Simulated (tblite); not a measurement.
# C8H11P: the cost of one run

Programs: tblite 0.8.0 and PySCF 2.14.0, with density-fitted response routines of our own. Each step states its level of theory. These are calculated values for one molecule, in the gas phase or a continuum, unless marked as measured. Atoms count from 0, in the outputs and in this text.

**1. The molecule as given**

20 atoms, charge 0, multiplicity 1; geometry from: force field or distance geometry start.

Bonds of the start (Å): C0–C1 1.35, C1–C2 1.44, C2–C3 1.36, C3–P4 1.85, P4–C5 1.87, C5–C6 1.49, C5–C7 1.35, C7–C8 1.51, C7–C2 1.48, C0–H9 1.08, C0–H10 1.08, C1–H11 1.10, C3–H12 1.08, P4–H13 1.41, C6–H14 1.09, C6–H15 1.08, C6–H16 1.10, C8–H17 1.09, C8–H18 1.09, C8–H19 1.09.

**2. Relaxing the molecule with GFN2-xTB**

The job: settings as JSON, then the geometry in Å.

```
{"job": {"kind": "relax", "xc": "GFN2-xTB", "basis": "xTB"}, "charge": 0, "multiplicity": 1}
C      3.204700    -0.962200     0.466900
C      1.902600    -0.792700     0.787600
C      0.960200     0.053800     0.108700
C      1.323600     1.249400    -0.428900
P     -0.110500     2.150300    -1.170700
C     -1.227500     0.753500    -0.612900
C     -2.685900     0.841200    -0.880700
C     -0.493000    -0.196700     0.012900
C     -1.042300    -1.482000     0.571900
H      3.644100    -0.454600    -0.374500
H      3.826900    -1.630200     1.039700
H      1.515500    -1.363600     1.645000
H      2.328400     1.633800    -0.385100
H     -0.359000     3.055600    -0.121800
H     -3.248500     0.013600    -0.442300
H     -2.881800     0.841500    -1.942700
H     -3.100000     1.761700    -0.448500
H     -0.939100    -1.502800     1.660200
H     -0.520800    -2.339700     0.157200
H     -2.102700    -1.619200     0.355200
```

Started as:

```
$ OMP_NUM_THREADS=1 python probes_run.py task.json out
```

This one command runs all jobs of the session in turn.

Q: Estimate the wall time and peak memory of this first job on 1 thread of Arm Neoverse V1, shared host.

About 1.1 s, with a peak of 0.18 GiB.
